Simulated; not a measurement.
**SiBH₅NF: two torsions**

Aim: map the energy of BFH5NSi, SMILES NB[SiH2]F over two coordinates, and find its wells, ridges and stiffness.

Program: an electronic-structure code. Level of theory: RKS BHLYP-D4/def2-SVP. These are calculated values, not measurements.

## 1. The starting structure

SMILES `NB[SiH2]F`, 9 atoms, charge 0, spin multiplicity 1.

Atoms are counted from 1 here; the program's logs count them from 0.

Bond lengths: N1–B2 1.395 Å, N1–H5 1.023 Å, N1–H6 1.022 Å, B2–Si3 2.020 Å, B2–H7 1.218 Å, Si3–F4 1.652 Å, Si3–H8 1.514 Å, Si3–H9 1.510 Å. Angles: B2–N1–H5 123.1°, B2–N1–H6 124.1°, H5–N1–H6 112.8°, N1–B2–Si3 120.8°, N1–B2–H7 117.8°, Si3–B2–H7 121.4°, B2–Si3–F4 110.3°, B2–Si3–H8 112.7°, B2–Si3–H9 112.3°, F4–Si3–H8 107.2°, F4–Si3–H9 106.9°, H8–Si3–H9 107.2°.

Coordinates:

```mol
BFH5NSi
  3D, bonds by distance, orders not assigned

  9  8  0  0  0  0  0  0  0  0999 V2000
   -0.3716    1.5982    0.1709 N   0  0
    0.0065    0.3719    0.7183 B   0  0
    0.2713   -1.2492   -0.4574 Si  0  0
   -0.4808   -2.5648    0.2007 F   0  0
   -0.4909    2.4466    0.7299 H   0  0
   -0.5649    1.7469   -0.8220 H   0  0
    0.1956    0.3206    1.9209 H   0  0
   -0.2945   -1.0595   -1.8483 H   0  0
    1.7293   -1.6107   -0.6131 H   0  0
  1  2  8  0
  1  5  8  0
  1  6  8  0
  2  3  8  0
  2  7  8  0
  3  4  8  0
  3  8  8  0
  3  9  8  0
M  END
```

This geometry comes from a loose relaxation at PBE in a small basis, which is not shown.

## 2. Relaxing the molecule

Contents of input.yaml:

```yaml
crystal:
  periodic: [false, false, false]
  atoms:
    - { symbol: "N", position_ang: [-0.371584, 1.598207, 0.170904] }
    - { symbol: B, position_ang: [0.006489, 0.371947, 0.718295] }
    - { symbol: Si, position_ang: [0.271284, -1.249187, -0.457385] }
    - { symbol: F, position_ang: [-0.480813, -2.564782, 0.200749] }
    - { symbol: H, position_ang: [-0.490914, 2.446554, 0.729895] }
    - { symbol: H, position_ang: [-0.564893, 1.746852, -0.821972] }
    - { symbol: H, position_ang: [0.195598, 0.320599, 1.920914] }
    - { symbol: H, position_ang: [-0.294475, -1.059486, -1.848304] }
    - { symbol: H, position_ang: [1.729307, -1.610703, -0.613096] }
basis:
  gaussian: { orbitals: def2-SVP }
hamiltonian:
  xc: { name: BHLYP }
  dispersion: d4
output:
  forces: true
relax:
  f_tol: 0.003
  max_steps: 120
```

Run with:

```
> dft run input.yaml --threads 1 --pin off --max-ram 2560MiB --backend cpu --events-out ev --progress --plain --runs-dir out
```

Output (excerpt; [...] marks lines left out):

```text
Warning: RAYON_NUM_THREADS=1 ignored (pool sized by the plan → 1); use --threads N
[...]
Functional definition: BHLYP
[...]
908 factors; integrals over basis functions are off by at most 4.9e-4 eV
[...]
mean field -12835.93764731 eV, -471.7120080277 hartree, gradient 5.7e-5 eV, S^2 0.000000; 0 other end points of the search recorded, 0 dependent functions left out
[...]
reference -12835.93781632 eV, -471.7120142387 hartree; 20, 20 occupied and 65, 65 virtual orbitals, 908 factors
relax step   1: F+E_penalty+E_count = -12836.11000698 eV  Δ(F+E_penalty+E_count) = +0.000e0 eV  max|allowed force component| = 7.478e-1 eV/Å  Δτ_max = 0.0000 Å  (24 SCF iters, accepted)
[...]
relax step   4: F+E_penalty+E_count = -12836.15601308 eV  Δ(F+E_penalty+E_count) = -9.588e-4 eV  max|allowed force component| = 2.770e-2 eV/Å  Δτ_max = 0.0158 Å  (31 SCF iters, accepted)
[...]
relax step   7: F+E_penalty+E_count = -12836.15622097 eV  Δ(F+E_penalty+E_count) = -2.339e-5 eV  max|allowed force component| = 6.895e-3 eV/Å  Δτ_max = 0.0049 Å  (24 SCF iters, accepted)
[...]
relax step  10: F+E_penalty+E_count = -12836.15626588 eV  Δ(F+E_penalty+E_count) = -8.241e-6 eV  max|allowed force component| = 5.420e-3 eV/Å  Δτ_max = 0.0053 Å  (24 SCF iters, accepted)
[...]
relax step  13: F+E_penalty+E_count = -12836.15626545 eV  Δ(F+E_penalty+E_count) = +2.989e-6 eV  max|allowed force component| = 7.890e-3 eV/Å  Δτ_max = 0.0020 Å  (23 SCF iters, rejected (line search))
[...]
relax step  14: F+E_penalty+E_count = -12836.15626916 eV  Δ(F+E_penalty+E_count) = -7.172e-7 eV  max|allowed force component| = 3.346e-3 eV/Å  Δτ_max = 0.0005 Å  (20 SCF iters, accepted)
[...]
relax step  15: F+E_penalty+E_count = -12836.15626976 eV  Δ(F+E_penalty+E_count) = -6.024e-7 eV  max|allowed force component| = 1.024e-3 eV/Å  Δτ_max = 0.0003 Å  (19 SCF iters, accepted)
908 factors; integrals over basis functions are off by at most 4.4e-4 eV
mean field -12835.98338956 eV, -471.7136890242 hartree, gradient 1.5e-5 eV, S^2 0.000000; 1 other end points of the search recorded, 0 dependent functions left out
[...]
reference -12835.98355769 eV, -471.7136952031 hartree; 20, 20 occupied and 65, 65 virtual orbitals, 908 factors
Total energy: -12836.15643790 eV, -471.7200484335 hartree
Atom 0 at    -0.378929     1.587569     0.171911 Å, force     0.000095    -0.001024     0.000008 eV/Å
Atom 1 at     0.019690     0.378015     0.708965 Å, force     0.000302     0.000696    -0.000567 eV/Å
Atom 2 at     0.279062    -1.241866    -0.460997 Å, force    -0.000399    -0.000562     0.000300 eV/Å
Atom 3 at    -0.498453    -2.517363     0.183317 Å, force     0.000118     0.000142    -0.000173 eV/Å
Atom 4 at    -0.502745     2.416703     0.727985 Å, force    -0.000098     0.000209    -0.000210 eV/Å
Atom 5 at    -0.587539     1.730011    -0.801376 Å, force    -0.000070     0.000481     0.000297 eV/Å
Atom 6 at     0.226664     0.327844     1.891015 Å, force    -0.000102    -0.000053     0.000426 eV/Å
Atom 7 at    -0.263569    -1.051949    -1.832208 Å, force    -0.000024     0.000081    -0.000062 eV/Å
Atom 8 at     1.705818    -1.628963    -0.588611 Å, force     0.000178     0.000031    -0.000019 eV/Å
Dipole moment:    -0.009592     0.781580    -0.158521 e Å
```

It took 52 s on 1 thread of Arm Neoverse V1, shared host; peak memory 0.16 GiB.

Step by step:

| step | energy from step 1 (eV) | largest force component (eV/Å) |
| --- | --- | --- |
| 1 | 0.0000 | 0.7478 |
| 2 | -0.0412 | 0.3824 |
| 3 | -0.0450 | 0.1086 |
| 4 | -0.0460 | 0.0277 |
| 5 | -0.0462 | 0.0116 |
| 6 | -0.0462 | 0.0064 |
| 7 | -0.0462 | 0.0069 |
| 8 | -0.0462 | 0.0097 |
| 9 | -0.0463 | 0.0097 |
| 10 | -0.0463 | 0.0054 |
| 11 | -0.0463 | 0.0069 |
| 12 | -0.0463 | 0.0042 |
| 13 | -0.0463 | 0.0079 |
| 14 | -0.0463 | 0.0033 |
| 15 | -0.0463 | 0.0010 |

Bond lengths before and after, largest changes first:

```csv
bond,before (Å),after (Å),change (Å)
Si3–H8,1.514,1.487,-0.027
Si3–H9,1.510,1.484,-0.026
Si3–F4,1.652,1.627,-0.025
B2–H7,1.218,1.201,-0.017
N1–H5,1.023,1.006,-0.017
N1–H6,1.022,1.006,-0.017
N1–B2,1.395,1.382,-0.013
B2–Si3,2.020,2.015,-0.005
```

## 3. Setting up the map

First coordinate, dihedral H5–N1–B2–Si3: 18 values from −180 to 160 °, periodic. Second coordinate, dihedral N1–B2–Si3–F4: 18 values from −180 to 160 °, periodic.

Nothing else is relaxed (all other coordinates rigid). Energies count from the relaxed molecule at the same level. Points are written as (first, second).

Below, 3 of the grid's runs; all are launched alike.

## 4. The run at (0°, 160°)

Contents of input.yaml:

```yaml
crystal:
  periodic: [false, false, false]
  atoms:
    - { symbol: "N", position_ang: [-0.378929, 1.587569, 0.171911] }
    - { symbol: B, position_ang: [0.01969, 0.378015, 0.708965] }
    - { symbol: Si, position_ang: [0.387298, 0.188916, 2.681073] }
    - { symbol: F, position_ang: [0.313301, -1.379232, 3.107687] }
    - { symbol: H, position_ang: [-0.502745, 2.416703, 0.727985] }
    - { symbol: H, position_ang: [-0.587539, 1.730011, -0.801376] }
    - { symbol: H, position_ang: [0.119991, -0.561432, -0.032637] }
    - { symbol: H, position_ang: [1.738854, 0.677628, 3.062113] }
    - { symbol: H, position_ang: [-0.606013, 0.908052, 3.516499] }
basis:
  gaussian: { orbitals: def2-SVP }
hamiltonian:
  xc: { name: BHLYP }
  dispersion: d4
output:
  forces: true
```

Run with:

```
> dft run input.yaml --threads 1 --pin off --max-ram 2560MiB --backend cpu --events-out ev --progress --plain --runs-dir out
```

Output (excerpt; [...] marks lines left out):

```text
Warning: RAYON_NUM_THREADS=1 ignored (pool sized by the plan → 1); use --threads N
[...]
[... 1 set-up line as earlier in the session ...]
[...]
837 factors; integrals over basis functions are off by at most 1.3e-3 eV
[...]
mean field -12835.96501013 eV, -471.7130135928 hartree, gradient 3.5e-5 eV, S^2 0.000000; 0 other end points of the search recorded, 0 dependent functions left out
[...]
reference -12835.96517644 eV, -471.7130197046 hartree; 20, 20 occupied and 65, 65 virtual orbitals, 837 factors
Total energy: -12836.13780283 eV, -471.7193636075 hartree
Atom 0 at    -0.378929     1.587569     0.171911 Å, force     0.012295     0.106821     0.159661 eV/Å
Atom 1 at     0.019690     0.378015     0.708965 Å, force    -0.101559    -0.091486    -0.065546 eV/Å
Atom 2 at     0.387298     0.188916     2.681073 Å, force     0.078591    -0.076446    -0.001881 eV/Å
Atom 3 at     0.313301    -1.379232     3.107687 Å, force     0.003201     0.039181    -0.009875 eV/Å
Atom 4 at    -0.502745     2.416703     0.727985 Å, force    -0.035206     0.032964    -0.086577 eV/Å
Atom 5 at    -0.587539     1.730011    -0.801376 Å, force     0.032136    -0.045312    -0.013992 eV/Å
Atom 6 at     0.119991    -0.561432    -0.032637 Å, force     0.051516     0.006517    -0.005944 eV/Å
Atom 7 at     1.738854     0.677628     3.062113 Å, force    -0.032814    -0.013175    -0.000962 eV/Å
Atom 8 at    -0.606013     0.908052     3.516499 Å, force    -0.008161     0.040937     0.025115 eV/Å
Dipole moment:    -0.146856     0.686972    -0.445939 e Å
```

Run time: 3.3 s. Hardware: 1 thread of Arm Neoverse V1, shared host; peak memory 0.14 GiB.

That is 1.8 kJ/mol from the zero.

## 5. Point (0°, 0°)

Contents of input.yaml:

```yaml
crystal:
  periodic: [false, false, false]
  atoms:
    - { symbol: "N", position_ang: [-0.378929, 1.587569, 0.171911] }
    - { symbol: B, position_ang: [0.01969, 0.378015, 0.708965] }
    - { symbol: Si, position_ang: [0.387298, 0.188916, 2.681073] }
    - { symbol: F, position_ang: [0.140653, 1.613544, 3.426837] }
    - { symbol: H, position_ang: [-0.502745, 2.416703, 0.727985] }
    - { symbol: H, position_ang: [-0.587539, 1.730011, -0.801376] }
    - { symbol: H, position_ang: [0.119991, -0.561432, -0.032637] }
    - { symbol: H, position_ang: [-0.503927, -0.803397, 3.338165] }
    - { symbol: H, position_ang: [1.789583, -0.205785, 2.96315] }
basis:
  gaussian: { orbitals: def2-SVP }
hamiltonian:
  xc: { name: BHLYP }
  dispersion: d4
output:
  forces: true
```

Run with:

```
> dft run input.yaml --threads 1 --pin off --max-ram 2560MiB --backend cpu --events-out ev --progress --plain --runs-dir out
```

Output (excerpt; [...] marks lines left out):

```text
Warning: RAYON_NUM_THREADS=1 ignored (pool sized by the plan → 1); use --threads N
[...]
[... 1 set-up line as earlier in the session ...]
[...]
837 factors; integrals over basis functions are off by at most 1.3e-3 eV
[...]
mean field -12836.05799774 eV, -471.7164308244 hartree, gradient 4.1e-5 eV, S^2 0.000000; 0 other end points of the search recorded, 0 dependent functions left out
[...]
reference -12836.05816757 eV, -471.7164370655 hartree; 20, 20 occupied and 65, 65 virtual orbitals, 837 factors
Total energy: -12836.23395615 eV, -471.7228971766 hartree
Atom 0 at    -0.378929     1.587569     0.171911 Å, force     0.007047     0.035353     0.147891 eV/Å
Atom 1 at     0.019690     0.378015     0.708965 Å, force    -0.093680     0.052603    -0.024265 eV/Å
Atom 2 at     0.387298     0.188916     2.681073 Å, force     0.033142    -0.228689    -0.106833 eV/Å
Atom 3 at     0.140653     1.613544     3.426837 Å, force    -0.053493     0.185469     0.006847 eV/Å
Atom 4 at    -0.502745     2.416703     0.727985 Å, force     0.015440     0.016401     0.022171 eV/Å
Atom 5 at    -0.587539     1.730011    -0.801376 Å, force     0.020769    -0.058896    -0.012550 eV/Å
Atom 6 at     0.119991    -0.561432    -0.032637 Å, force     0.045476    -0.046846    -0.001529 eV/Å
Atom 7 at    -0.503927    -0.803397     3.338165 Å, force     0.027724     0.045371    -0.033350 eV/Å
Atom 8 at     1.789583    -0.205785     2.963150 Å, force    -0.002425    -0.000765     0.001617 eV/Å
Dipole moment:    -0.120717     0.146215    -0.493525 e Å
```

Wall time 3.3 s (1 thread of Arm Neoverse V1, shared host); peak memory 0.14 GiB.

That is −7 kJ/mol from the zero.

## 6. Grid point (120°, 80°)

Contents of input.yaml:

```yaml
crystal:
  periodic: [false, false, false]
  atoms:
    - { symbol: "N", position_ang: [-0.378929, 1.587569, 0.171911] }
    - { symbol: B, position_ang: [0.01969, 0.378015, 0.708965] }
    - { symbol: Si, position_ang: [-1.146141, -1.258596, 0.559157] }
    - { symbol: F, position_ang: [-0.97748, -1.9223, -0.916517] }
    - { symbol: H, position_ang: [-0.502745, 2.416703, 0.727985] }
    - { symbol: H, position_ang: [-0.587539, 1.730011, -0.801376] }
    - { symbol: H, position_ang: [1.091229, 0.327808, 1.249223] }
    - { symbol: H, position_ang: [-0.790095, -2.309121, 1.549291] }
    - { symbol: H, position_ang: [-2.587275, -0.947909, 0.72758] }
basis:
  gaussian: { orbitals: def2-SVP }
hamiltonian:
  xc: { name: BHLYP }
  dispersion: d4
output:
  forces: true
```

Run with:

```
> dft run input.yaml --threads 1 --pin off --max-ram 2560MiB --backend cpu --events-out ev --progress --plain --runs-dir out
```

Output (excerpt; [...] marks lines left out):

```text
Warning: RAYON_NUM_THREADS=1 ignored (pool sized by the plan → 1); use --threads N
[...]
[... 1 set-up line as earlier in the session ...]
[...]
838 factors; integrals over basis functions are off by at most 1.2e-3 eV
[...]
mean field -12834.77335741 eV, -471.6692211631 hartree, gradient 5.9e-5 eV, S^2 0.000000; 0 other end points of the search recorded, 0 dependent functions left out
[...]
reference -12834.77352778 eV, -471.6692274239 hartree; 20, 20 occupied and 65, 65 virtual orbitals, 838 factors
Total energy: -12834.94743605 eV, -471.6756184350 hartree
Atom 0 at    -0.378929     1.587569     0.171911 Å, force    -0.607892     1.504923    -0.579879 eV/Å
Atom 1 at     0.019690     0.378015     0.708965 Å, force     0.697716    -1.038295     0.003059 eV/Å
Atom 2 at    -1.146141    -1.258596     0.559157 Å, force     0.268478    -0.496229    -0.275360 eV/Å
Atom 3 at    -0.977480    -1.922300    -0.916517 Å, force    -0.101970    -0.148474    -0.191646 eV/Å
Atom 4 at    -0.502745     2.416703     0.727985 Å, force     1.031146     0.290576    -0.209145 eV/Å
Atom 5 at    -0.587539     1.730011    -0.801376 Å, force    -1.008990    -0.264934     0.188527 eV/Å
Atom 6 at     1.091229     0.327808     1.249223 Å, force    -0.234353     0.033581     1.055386 eV/Å
Atom 7 at    -0.790095    -2.309121     1.549291 Å, force    -0.045352     0.037868    -0.008067 eV/Å
Atom 8 at    -2.587275    -0.947909     0.727580 Å, force     0.001216     0.080985     0.017125 eV/Å
Dipole moment:    -0.059637     0.654277     0.137873 e Å
```

Run time: 3.6 s. Hardware: 1 thread of Arm Neoverse V1, shared host; peak memory 0.14 GiB.

That is 117 kJ/mol from the zero.

## 7. Energy over the grid

324 points were computed. Energies in kJ/mol, from the relaxed molecule at the same level; the table lists every other line.

```
dihedral N1–B2–Si3–F4 (°) ↓, dihedral H5–N1–B2–Si3 (°) →  −180  −140  −100  −60  −20  20   60  100  140
                                                     140     0    56   164  110   13  16  114  163   53
                                                     100     2    55   167  116   17  15  113  169   58
                                                      60     3    56   164  114   17  17  112  166   56
                                                      20    −5    51   160  107    8  10  109  160   49
                                                     −20    −6    48   159  110   10   8  106  161   52
                                                     −60     3    55   165  113   17  16  112  165   56
                                                    −100     2    57   168  115   16  16  115  168   56
                                                    −140     0    52   162  115   16  13  109  165   57
                                                    −180     2    54   159  110   16  16  109  160   55
```

On the same grid, dipole moment (D):

| dihedral N1–B2–Si3–F4 (°) ↓, dihedral H5–N1–B2–Si3 (°) → | −180 | −140 | −100 | −60 | −20 | 20 | 60 | 100 | 140 |
| --- | --- | --- | --- | --- | --- | --- | --- | --- | --- |
| 140 | 3.91 | 3.86 | 3.57 | 3.80 | 3.90 | 3.88 | 3.75 | 3.60 | 3.89 |
| 100 | 3.55 | 3.52 | 3.27 | 3.43 | 3.53 | 3.52 | 3.43 | 3.25 | 3.53 |
| 60 | 3.06 | 3.02 | 2.82 | 2.98 | 3.04 | 3.01 | 2.92 | 2.82 | 3.06 |
| 20 | 2.63 | 2.58 | 2.36 | 2.55 | 2.62 | 2.58 | 2.46 | 2.37 | 2.62 |
| −20 | 2.62 | 2.62 | 2.39 | 2.49 | 2.60 | 2.61 | 2.52 | 2.32 | 2.56 |
| −60 | 3.04 | 3.05 | 2.83 | 2.94 | 3.02 | 3.05 | 2.96 | 2.78 | 2.98 |
| −100 | 3.54 | 3.52 | 3.25 | 3.44 | 3.53 | 3.54 | 3.42 | 3.23 | 3.50 |
| −140 | 3.90 | 3.89 | 3.60 | 3.75 | 3.89 | 3.90 | 3.79 | 3.55 | 3.85 |
| −180 | 4.04 | 4.01 | 3.75 | 3.92 | 4.03 | 4.03 | 3.92 | 3.74 | 4.01 |

Energy (kJ/mol) at eleven even steps along the easiest path on the interpolated surface, from its minimum near (0°, 0°): −7, −2, 4, 1, 1, 2, 1, 1, 4, −1, −7.

## 8. Results

| quantity | value |
| --- | --- |
| lowest point | (0°, 0°), −7 kJ/mol |
| highest computed point | (100°, 100°), 176 kJ/mol above the lowest |
| dipole moment (D) | 2.26 at (80°, 0°) to 4.04 at (−180°, −180°); 2.54 at the lowest point |
| time for the whole task | 19 min on 1 thread, shared host |

What this shows: The lowest computed point is at (0°, 0°), −7 kJ/mol from the relaxed molecule at the same level; the map holds 2 wells of about this depth. A higher local minimum lies near (−180°, −140°) (8 kJ/mol above the lowest at that grid point). The highest computed point, (100°, 100°), lies 176 kJ/mol above the lowest. On the interpolated surface the easiest way out of the lowest well to its copy in the next cell or period passes a barrier of about 11 kJ/mol. Round the minimum the valley is somewhat tilted: raising dihedral H5–N1–B2–Si3 shifts the best value of dihedral N1–B2–Si3–F4 downwards (coupling k₁₂/√(k₁₁k₂₂) about 0.1).
